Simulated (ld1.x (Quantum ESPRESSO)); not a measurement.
# A TM potential for iron, from input to tests

Task: generate the file, and judge it by its errors in other configurations, its logarithmic derivatives, its ghosts and its cutoff.

Program: ld1.x (Quantum ESPRESSO) 7.5. Reference atom: PBE, scalar-relativistic, spherical and spin-unpolarised. All values are calculated.

### 1 The design

Typed settings, in words:

```
element                 : iron (Fe, Z = 26)
type                    : norm-conserving Troullier–Martins (Kleinman–Bylander form)
frozen core             : [Ar]
valence charge          : 8
reference configuration : 3d6 4s2 4p0
partial waves           : 4p (bound, empty): rc 3.00 bohr; 3d (bound): rc 1.30 bohr; 4s (bound): rc 1.70 bohr
local potential         : the s channel
core correction         : Bessel-smoothed model core inside 1.20 bohr
```

### 2 The generation run

Fe.in reads:

```
 &input
   title='Fe', zed=26., rel=1, dft='PBE', iswitch=3,
   config='[Ar] 3d6 4s2 4p0',
   nld=3, rlderiv=3.25, eminld=-3.0, emaxld=5.0, deld=0.02
 /
 &inputp
   pseudotype=2, tm=.true., lloc=0,
   nlcc=.true., new_core_ps=.true., rcore=1.20,
   file_pseudopw='Fe.UPF', file_wfcaegen='ae.wfc', file_wfcncgen='nc.wfc', file_beta='beta', file_chi='chi'
 /
3
4P  2  1   0.00   0.00  3.00  3.00  0.0
3D  3  2   6.00   0.00  1.30  1.30  0.0
4S  1  0   2.00   0.00  1.70  1.70  0.0
 &test
   configts(1)='3d6 4s2 4p0'
 /
```

On the command line:

```sh
$ ld1.x < Fe.in > Fe.out
```

What the program wrote to Fe.out (without the banner and most projector matrices):

```text
     Program LD1 v.7.5
     --------------------------- All-electron run ----------------------------

     Fe
     scalar relativistic calculation

     atomic number is 26.00
     dft =PBE   lsd =0 sic =0 latt =0  beta=0.20 tr2=1.0E-14
     Exchange-correlation= PBE
                           (   1   4   3   4   0   0   0)
     mesh =1191 r(mesh) = 101.18024 a.u. xmin = -7.00 dx = 0.01250
     1 Ry =  13.60569312 eV, c = 137.03599908

     n l     nl                  e(Ry)          e(Ha)          e(eV)
     1 0     1S 1( 2.00)      -514.4115      -257.2057     -6998.9247
     2 0     2S 1( 2.00)       -60.2488       -30.1244      -819.7264
     2 1     2P 1( 6.00)       -51.3354       -25.6677      -698.4539
     3 0     3S 1( 2.00)        -6.9102        -3.4551       -94.0175
     3 1     3P 1( 6.00)        -4.4131        -2.2065       -60.0427
     3 2     3D 1( 6.00)        -0.5516        -0.2758        -7.5048
     4 0     4S 1( 2.00)        -0.3889        -0.1945        -5.2918
     4 1     4P 1( 0.00)        -0.0974        -0.0487        -1.3253

     final scf error:  5.6E-15 reached in  30 iterations

     Etot =   -2544.902313 Ry,   -1272.451157 Ha,  -34625.159902 eV

     Ekin =    2575.339029 Ry,    1287.669514 Ha,   35039.272513 eV
     Encl =   -6085.383349 Ry,   -3042.691675 Ha,  -82795.858387 eV
     Eh   =    1076.231767 Ry,     538.115884 Ha,   14642.879154 eV
     Exc  =    -111.089760 Ry,     -55.544880 Ha,   -1511.453182 eV

     normalization and overlap integrals

     s(1S/1S) =  1.000000  <r> =   0.0585  <r2> =    0.0046  r(max) =   0.0385
     s(2S/2S) =  1.000000  <r> =   0.2669  <r2> =    0.0841  r(max) =   0.2213
     s(2P/2P) =  1.000000  <r> =   0.2355  <r2> =    0.0682  r(max) =   0.1790
     s(3S/3S) =  1.000000  <r> =   0.8106  <r2> =    0.7587  r(max) =   0.6990
     s(3P/3P) =  1.000000  <r> =   0.8577  <r2> =    0.8683  r(max) =   0.7167
     s(3D/3D) =  1.000000  <r> =   1.1409  <r2> =    1.7649  r(max) =   0.7078
     s(4S/4S) =  1.000000  <r> =   2.9886  <r2> =   10.4166  r(max) =   2.4095
     s(4P/4P) =  1.000000  <r> =   4.4716  <r2> =   24.1571  r(max) =   3.3348

     ------------------------ End of All-electron run ------------------------

     --------------------- Generating NC pseudopotential ---------------------

      Generating local pot.: lloc=0, matching radius rcloc =   1.7000

      Computing core charge for nlcc:

       r > 1.21 : true rho core
      Core charge pseudized with two Bessel functions
      Integrated core pseudo-charge :   9.36

      Wfc   4P  rcut= 2.980  Using Troullier-Martins method

      Wfc   3D  rcut= 1.306  Using Troullier-Martins method

     ------------------- End of pseudopotential generation -------------------

     [... the all-electron block is printed once more ...]


     Computing logarithmic derivative in   3.23223
     Computing logarithmic derivative in   3.23223
     Computing the partial wave expansion
       no projector for channel:   0
     R is outside the sphere for l=    1 j= 0.00
     R is outside the sphere for l=    2 j= 0.00

     ---------------------- Testing the pseudopotential ----------------------

     Fe
     scalar relativistic calculation

     atomic number is 26.00   valence charge is  8.00
     dft =PBE   lsd =0 sic =0 latt =0  beta=0.20 tr2=1.0E-14
     mesh =1191 r(mesh) = 101.18024 xmin = -7.00 dx = 0.01250

     n l     nl             e AE (Ry)        e PS (Ry)    De AE-PS (Ry)
     3 2     3D   1( 6.00)       -0.55159       -0.55159        0.00000
     1 0     4S   1( 2.00)       -0.38894       -0.38894       -0.00000
     2 1     4P   1( 0.00)       -0.09741       -0.09741       -0.00000

     eps = 6.5E-15  iter = 13

     Etot =   -2544.902313 Ry,   -1272.451157 Ha,  -34625.159902 eV
     Etotps =   -59.876324 Ry,     -29.938162 Ha,    -814.658896 eV

     Ekin =      71.747620 Ry,      35.873810 Ha,     976.176103 eV
     Encl =     -66.875130 Ry,     -33.437565 Ha,    -909.882498 eV
     Ehrt =      39.625249 Ry,      19.812624 Ha,     539.128977 eV
     Ecxc =     -29.891276 Ry,     -14.945638 Ha,    -406.691529 eV
     (Ecc =     -17.240987 Ry,      -8.620493 Ha,    -234.575578 eV)
     Epseu=     -74.482787 Ry,     -37.241394 Ha,   -1013.389949 eV

     ---------------------- End of pseudopotential test ----------------------
```

Run time: 1.4 s. Hardware: 1 thread of Neoverse-V1, shared host. (Generation and the later configuration tests together.)

Partial waves on a coarse radial grid (AE all-electron, PS pseudo):

```csv
r (bohr),4s AE,4s PS
0.150,0.1511,0.0416
0.300,0.0319,0.0799
0.450,-0.1924,0.1123
0.600,-0.2719,0.1380
0.750,-0.2196,0.1594
0.900,-0.0983,0.1818
1.050,0.0445,0.2127
1.200,0.1824,0.2595
1.350,0.3031,0.3258
1.500,0.4027,0.4054
1.650,0.4810,0.4810
1.800,0.5397,0.5397
1.950,0.5814,0.5814
2.100,0.6086,0.6086
2.250,0.6236,0.6236
2.400,0.6285,0.6285
2.550,0.6253,0.6253
2.700,0.6155,0.6155
2.850,0.6004,0.6004
3.000,0.5814,0.5814
3.150,0.5594,0.5594
3.300,0.5354,0.5354
3.450,0.5099,0.5099
3.600,0.4837,0.4837
3.750,0.4571,0.4571
3.900,0.4307,0.4307
```

### 3 Testing the new file in other configurations

Fe.test.in reads:

```
 &input
   title='Fe', zed=26., rel=1, dft='PBE', iswitch=2,
   config='[Ar] 3d6 4s2 4p0'
 /
 &test
   file_pseudo='Fe.UPF', nconf=8,
   configts(1)='3d6 4s2 4p0',
   configts(2)='3d6 4s1 4p0',
   configts(3)='3d6 4s0 4p0',
   configts(4)='3d5 4s0 4p0',
   configts(5)='3d7 4s1 4p0',
   configts(6)='3d7 4s0 4p0',
   configts(7)='3d5 4s2 4p1',
   configts(8)='3d5 4s2 4p0'
 /
```

On the command line:

```sh
$ ld1.x < Fe.test.in > Fe.test.out
```

Fe.test.out, the pseudopotential blocks, each with the warnings that came before it:

```text
     ---------------------- Testing the pseudopotential ----------------------

     Fe
     scalar relativistic calculation

     atomic number is 26.00   valence charge is  8.00
     dft =PBE   lsd =0 sic =0 latt =0  beta=0.20 tr2=1.0E-14
     mesh =1191 r(mesh) = 101.18024 xmin = -7.00 dx = 0.01250

     n l     nl             e AE (Ry)        e PS (Ry)    De AE-PS (Ry)
     3 2     3D   1( 6.00)       -0.55159       -0.55159        0.00000
     1 0     4S   1( 2.00)       -0.38894       -0.38894       -0.00000
     2 1     4P   1( 0.00)       -0.09741       -0.09741       -0.00000

     eps = 4.7E-15  iter = 13

     Etot =   -2544.902313 Ry,   -1272.451157 Ha,  -34625.159902 eV
     Etotps =   -59.876325 Ry,     -29.938162 Ha,    -814.658901 eV

     Ekin =      71.747621 Ry,      35.873810 Ha,     976.176108 eV
     Encl =     -66.875130 Ry,     -33.437565 Ha,    -909.882502 eV
     Ehrt =      39.625249 Ry,      19.812625 Ha,     539.128983 eV
     Ecxc =     -29.891276 Ry,     -14.945638 Ha,    -406.691530 eV
     (Ecc =     -17.240987 Ry,      -8.620493 Ha,    -234.575578 eV)
     Epseu=     -74.482788 Ry,     -37.241394 Ha,   -1013.389960 eV

     ---------------------- End of pseudopotential test ----------------------

     ---------------------- Testing the pseudopotential ----------------------

     Fe
     [...]
     n l     nl             e AE (Ry)        e PS (Ry)    De AE-PS (Ry)
     3 2     3D   1( 6.00)       -1.17273       -1.16845       -0.00428
     1 0     4S   1( 1.00)       -0.90612       -0.90697        0.00085
     2 1     4P   1( 0.00)       -0.53939       -0.54017        0.00078

     eps = 9.9E-16  iter =  8

     Etot =   -2544.260749 Ry,   -1272.130374 Ha,  -34616.430970 eV
     Etotps =   -59.234380 Ry,     -29.617190 Ha,    -805.924790 eV
     dEtot_ae =       0.641565 Ry
     dEtot_ps =       0.641945 Ry,   Delta E=      -0.000381 Ry

     [...]
     ---------------------- End of pseudopotential test ----------------------

     ---------------------- Testing the pseudopotential ----------------------

     Fe
     [...]
     n l     nl             e AE (Ry)        e PS (Ry)    De AE-PS (Ry)
     3 2     3D   1( 6.00)       -1.89018       -1.88528       -0.00490
     1 0     4S   1( 0.00)       -1.48462       -1.48874        0.00412
     2 1     4P   1( 0.00)       -1.05088       -1.05428        0.00340

     eps = 4.7E-15  iter = 10

     Etot =   -2543.069838 Ry,   -1271.534919 Ha,  -34600.227810 eV
     Etotps =   -58.041227 Ry,     -29.020613 Ha,    -789.691116 eV
     dEtot_ae =       1.832475 Ry
     dEtot_ps =       1.835098 Ry,   Delta E=      -0.002623 Ry

     [...]
     ---------------------- End of pseudopotential test ----------------------

     ---------------------- Testing the pseudopotential ----------------------

     Fe
     [...]
     n l     nl             e AE (Ry)        e PS (Ry)    De AE-PS (Ry)
     3 2     3D   1( 5.00)       -3.17627       -3.25899        0.08272  !
     1 0     4S   1( 0.00)       -2.30054       -2.32613        0.02559  !
     2 1     4P   1( 0.00)       -1.77381       -1.77176       -0.00205

     eps = 3.8E-15  iter =  7

     Etot =   -2540.554477 Ry,   -1270.277238 Ha,  -34566.004573 eV
     Etotps =   -55.490947 Ry,     -27.745473 Ha,    -754.992793 eV
     dEtot_ae =       4.347837 Ry
     dEtot_ps =       4.385378 Ry,   Delta E=      -0.037542 Ry

     [...]
     ---------------------- End of pseudopotential test ----------------------

     ---------------------- Testing the pseudopotential ----------------------

     Fe
     [...]
     n l     nl             e AE (Ry)        e PS (Ry)    De AE-PS (Ry)
     3 2     3D   1( 7.00)       -0.28033       -0.26093       -0.01939  !
     1 0     4S   1( 1.00)       -0.31273       -0.32088        0.00816  !
     2 1     4P   1( 0.00)       -0.06376       -0.06822        0.00446

     eps = 6.6E-15  iter = 13

     Etot =   -2544.960455 Ry,   -1272.480228 Ha,  -34625.950962 eV
     Etotps =   -59.917791 Ry,     -29.958896 Ha,    -815.223077 eV
     dEtot_ae =      -0.058142 Ry
     dEtot_ps =      -0.041466 Ry,   Delta E=      -0.016676 Ry

     [...]
     ---------------------- End of pseudopotential test ----------------------

     BEWARE! Errors in PS-KS equations
     ---------------------- Testing the pseudopotential ----------------------

     Fe
     [...]
     n l     nl             e AE (Ry)        e PS (Ry)    De AE-PS (Ry)
     3 2     3D   1( 7.00)       -0.84460       -0.81378       -0.03082  !
     1 0     4S   1( 0.00)       -0.79203       -0.80243        0.01040  !
     2 1     4P   1( 0.00)       -0.46057       -0.47080        0.01023  !

     eps = 4.4E-16  iter = 12

     Etot =   -2544.414572 Ry,   -1272.207286 Ha,  -34618.523850 eV
     Etotps =   -59.362416 Ry,     -29.681208 Ha,    -807.666812 eV
     dEtot_ae =       0.487741 Ry
     dEtot_ps =       0.513909 Ry,   Delta E=      -0.026168 Ry

     [...]
     ---------------------- End of pseudopotential test ----------------------

     ---------------------- Testing the pseudopotential ----------------------

     Fe
     [...]
     n l     nl             e AE (Ry)        e PS (Ry)    De AE-PS (Ry)
     3 2     3D   1( 5.00)       -1.03667       -1.09705        0.06038  !
     1 0     4S   1( 2.00)       -0.55032       -0.55098        0.00066
     2 1     4P   1( 1.00)       -0.19301       -0.18886       -0.00415

     eps = 9.6E-15  iter = 24

     Etot =   -2544.259401 Ry,   -1272.129701 Ha,  -34616.412636 eV
     Etotps =   -59.204241 Ry,     -29.602121 Ha,    -805.514735 eV
     dEtot_ae =       0.642912 Ry
     dEtot_ps =       0.672084 Ry,   Delta E=      -0.029172 Ry

     [...]
     ---------------------- End of pseudopotential test ----------------------

     ---------------------- Testing the pseudopotential ----------------------

     Fe
     [...]
     n l     nl             e AE (Ry)        e PS (Ry)    De AE-PS (Ry)
     3 2     3D   1( 5.00)       -1.58249       -1.63050        0.04801  !
     1 0     4S   1( 2.00)       -1.03275       -1.03068       -0.00206
     2 1     4P   1( 0.00)       -0.62443       -0.61565       -0.00878  !

     eps = 4.9E-16  iter = 14

     Etot =   -2543.858154 Ry,   -1271.929077 Ha,  -34610.953398 eV
     Etotps =   -58.809448 Ry,     -29.404724 Ha,    -800.143305 eV
     dEtot_ae =       1.044159 Ry
     dEtot_ps =       1.066877 Ry,   Delta E=      -0.022718 Ry

     [...]
     ---------------------- End of pseudopotential test ----------------------
```

1 test gave no usable energy difference (3d7 4s0 4p0).

Excitation and ionisation energies from 3d6 4s2 4p0, with the error of the potential.

| valence configuration | charge | ΔE all-electron (eV) | error AE − PS (meV) |
| --- | --- | --- | --- |
| 3d6 4s1 4p0 | +1 | 8.729 | -5.2 |
| 3d6 4s0 4p0 | +2 | 24.932 | -36 |
| 3d5 4s0 4p0 | +3 | 59.155 | -511 |
| 3d7 4s1 4p0 | 0 | -0.791 | -227 |
| 3d5 4s2 4p1 | 0 | 8.747 | -397 |
| 3d5 4s2 4p0 | +1 | 14.207 | -309 |

### 4 Does it scatter like the atom?

Taken from the files of the generation run. The phase is arctan(r·u′/u) with u = r·R, unwrapped, with energies in Ry. A pole is an energy at which the radial function vanishes at the test radius. The pseudo phase is shifted by a multiple of π to meet the all-electron one at the reference energy. Levels narrower than the energy grid can be missing from the poles. The last column is the largest difference on the grid between −1 and +1 Ry.

| channel | radius (bohr) | reference (Ry) | poles AE | poles PS | window around the reference with phases within 0.05 rad (Ry) | largest difference near zero (rad) |
| --- | --- | --- | --- | --- | --- | --- |
| s | 3.23 | -0.39 | 0.38 | 0.37, 3.32 | below 1.4 | 0.014 |
| p | 3.23 | -0.10 | 1.12 | 1.13 | below 2.7 | 0.000 |
| d | 3.23 | -0.55 | -0.51, 2.49 | -0.51, 2.95 | below 0.4 | 0.257 |

Phases (rad) along the scan:

```csv
E (Ry),d AE,d PS,s AE,s PS
-3.00,1.395,1.396,1.370,1.370
-2.52,1.380,1.380,1.345,1.345
-2.04,1.360,1.360,1.308,1.307
-1.56,1.330,1.330,1.241,1.240
-1.08,1.276,1.278,1.081,1.080
-0.60,0.455,0.463,0.234,0.232
-0.12,-1.911,-1.902,-1.300,-1.301
0.36,-2.152,-2.115,-1.564,-1.569
0.84,-3.037,-2.780,-1.680,-1.693
1.32,-4.246,-4.063,-1.785,-1.830
1.80,-4.553,-4.469,-1.958,-2.208
2.28,-4.676,-4.612,-2.506,-4.033
2.76,-4.755,-4.689,-3.944,-4.549
3.24,-4.828,-4.745,-4.408,-4.695
3.72,-4.929,-4.794,-4.553,-4.802
4.20,-5.166,-4.849,-4.625,-4.977
4.68,-6.373,-4.928,-4.671,-5.979
```

### 5 Plane-wave convergence, by spherical Bessel functions

This step uses the generator's waves and projectors in a separate script. Basis: spherical Bessel functions vanishing at 20 bohr, q² up to the cutoff; potential fixed at the reference.

All-electron valence levels (Ry): 4p -0.0974, 3d -0.5516, 4s -0.3889. The lowest levels of each channel (Ry) by cutoff; the last column sums, over occupied levels, occupation times the distance from the level at 400 Ry. A positive value at high cutoff is not a bound level.

```csv
cutoff (Ry),p #1,d #1,s #1,f #1,Σ f·Δε (mRy)
8,-0.0971,0.0580,-0.3675,0.1111,3700.5
18,-0.0974,0.0580,-0.3821,0.1111,3671.1
30,-0.0974,0.0578,-0.3872,0.1111,3659.7
50,-0.0974,0.0529,-0.3886,0.1111,3627.2
70,-0.0974,-0.2761,-0.3888,0.1111,1653.1
110,-0.0974,-0.5412,-0.3889,0.1111,62.4
140,-0.0974,-0.5512,-0.3889,0.1111,2.1
160,-0.0974,-0.5514,-0.3889,0.1111,1.3
200,-0.0974,-0.5514,-0.3889,0.1111,0.9
260,-0.0974,-0.5515,-0.3889,0.1111,0.2
400,-0.0974,-0.5516,-0.3889,0.1111,0.0
```

The sum stays within 10 mRy from 140 Ry and within 1 mRy from 200 Ry. The sum leaves out empty levels, which can need more. Ghost test: no level below the all-electron spectrum of its channel (p, d, s, f tested).

### 6 Outcome

| quantity | value |
| --- | --- |
| cutoffs for 10 and 1 mRy, occupied levels | 140 Ry and 200 Ry |
| bound ghosts | none found |
| largest test error (AE − PS) | -511 meV, for 3d5 4s0 4p0 (1 test unsolved) |
| largest phase difference near zero energy, channels read | 0.257 rad |

In words: The worst unpolarised test, 3d5 4s0 4p0, is off by 511 meV on 59.2 eV; by total energies transferability rates as poor. That test lies far up in energy; among those under 40 eV, nearer to bonding, the largest error is 397 meV. Of the tests 1 gave no usable energy difference, which is a warning in itself. By its cutoff, 140 Ry for the looser tolerance, it is very hard. The slowest occupied level is 3d: taken alone it needs 140 Ry to come within 1 mRy, against 45 Ry for 4s. The Bessel-basis test finds no level below the valence levels. Of the channels read, d scatters worst near zero energy, by up to 0.26 rad. These are tests on the free atom; a crystal test is still owed.
